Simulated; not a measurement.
# Cl2H2NSi: rigid scan of one bond length from a Python script

How does the energy of Cl2H2NSi change as one bond is stretched? A script is to give a rigid scan of one bond length; the system is Cl2H2NSi.

All numbers are computed with an electronic-structure code through its Python package. Level of theory: PBE0+D3(BJ)/def2-SVP.

**1. The structure**

Bond lengths: N1–Si2 1.667 Å, Si2–Cl3 2.011 Å, Si2–Cl4 2.027 Å, N1–H5 1.012 Å, N1–H6 1.082 Å. Angles: N1–Si2–Cl3 106.7°, N1–Si2–Cl4 107.5°, Cl3–Si2–Cl4 104.2°, Si2–N1–H5 112.6°, Si2–N1–H6 110.0°, H5–N1–H6 101.5°.

No structure file is read: the coordinates are typed or built in the script.

**2. The code**

Input file scan_cl2h2nsi.py:

```python
"""Stretching a bond of Cl2H2NSi, the rest held rigid."""

import dft as az
import numpy as np

GEOMETRY = """
N     0.11740    0.87710   -0.23400
Si   -0.34060   -0.61530    0.34970
Cl    1.22660   -1.33860    1.38150
Cl   -0.51050   -1.86410   -1.23850
H     0.23950    1.56140    0.50100
H    -0.69030    1.31550   -0.80580
"""

system = az.Crystal.molecule()
for line in GEOMETRY.strip().splitlines():
    symbol, *xyz = line.split()
    system = system.atom(symbol, [float(v) for v in xyz])

symbols = [site.symbol for site in system.cartesian_sites]
start = np.array([site.position_ang for site in system.cartesian_sites])
axis = (start[5] - start[0]) / np.linalg.norm(start[5] - start[0])
moving = [5]
lengths, energies = [0.952, 0.996, 1.039, 1.082, 1.126, 1.169, 1.212, 1.277], []
for length in lengths:
    xyz = start.copy()
    xyz[moving] += (length - np.linalg.norm(start[5] - start[0])) * axis
    point = az.Crystal.molecule()
    for symbol, place in zip(symbols, xyz):
        point = point.atom(symbol, place.tolist())
    job = (
        point.calculation()
        .basis(gaussian="def2-SVP")
        .functional("pbe0", dispersion="d3bj")
        .spin("collinear", total=1)
    )
    r = job.run(threads=1, backend="cpu").report
    energies.append(r["free_energy_ev"])
    print(f"r = {length:6.3f} A  E = {energies[-1]:.5f} eV  <S^2> = {abs(r['mean_field']['state']['spin_squared']):.3f}")

# quartic fit about the minimum
fit = np.polynomial.Polynomial.fit(lengths, np.array(energies) - min(energies), 4).convert()
roots = [r.real for r in fit.deriv().roots() if abs(r.imag) < 1e-9 and fit.deriv(2)(r.real) > 0]
r_e = min(roots, key=lambda r: abs(r - lengths[int(np.argmin(energies))]))
print(f"minimum of the fit at {r_e:.4f} A, force constant {fit.deriv(2)(r_e):.2f} eV/A^2")
```

**3. Launch**

On the command line:

```bash
$ python scan_cl2h2nsi.py
```

The log of the run:

```text
r =  0.952 A  E = -34422.82733 eV  <S^2> = 0.752
r =  0.996 A  E = -34422.94185 eV  <S^2> = 0.752
r =  1.039 A  E = -34422.95586 eV  <S^2> = 0.752
r =  1.082 A  E = -34422.89628 eV  <S^2> = 0.752
r =  1.126 A  E = -34422.77785 eV  <S^2> = 0.752
r =  1.169 A  E = -34422.62024 eV  <S^2> = 0.752
r =  1.212 A  E = -34422.43234 eV  <S^2> = 0.752
r =  1.277 A  E = -34422.10967 eV  <S^2> = 0.752
minimum of the fit at 1.0246 A, force constant 43.63 eV/A^2
```

Run time: 31 s. Hardware: 1 thread of Arm Neoverse V2, shared host; peak memory 0.28 GiB.

**4. The runs side by side**

One row for each of the 8 runs:

| run | distance (Å) | energy from run 3 (eV) | <S²> | SCF cycles | CPU time (s) |
| --- | --- | --- | --- | --- | --- |
| 1 | 0.95 | 0.1285 | 0.75 | 18 | 3.8 |
| 2 | 1.00 | 0.0140 | 0.75 | 18 | 3.8 |
| 3 | 1.04 | 0.0000 | 0.75 | 18 | 3.9 |
| 4 | 1.08 | 0.0596 | 0.75 | 18 | 3.9 |
| 5 | 1.13 | 0.1780 | 0.75 | 18 | 3.9 |
| 6 | 1.17 | 0.3356 | 0.75 | 18 | 3.8 |
| 7 | 1.21 | 0.5235 | 0.75 | 18 | 3.9 |
| 8 | 1.28 | 0.8462 | 0.75 | 19 | 3.9 |

**5. Summary of results**

| quantity | value |
| --- | --- |
| bond length at the fit's minimum | 1.0246 Å |
| runs compared | 8 |
| range of energy | 0.846 eV |
| lowest point, distance (Å) | 1.04 |

What this shows: The lowest point, at 1.04, lies inside the range. The ends stand 0.129 and 0.846 eV above it. The distance scanned is the script's pair 0, 5. Notes:
- The rest of the molecule is held rigid at a force-field or estimated start geometry, and the basis set is modest; single-reference methods fail as a bond breaks.
- The run takes the species as open-shell (spin multiplicity 2), which needn't be its ground state.
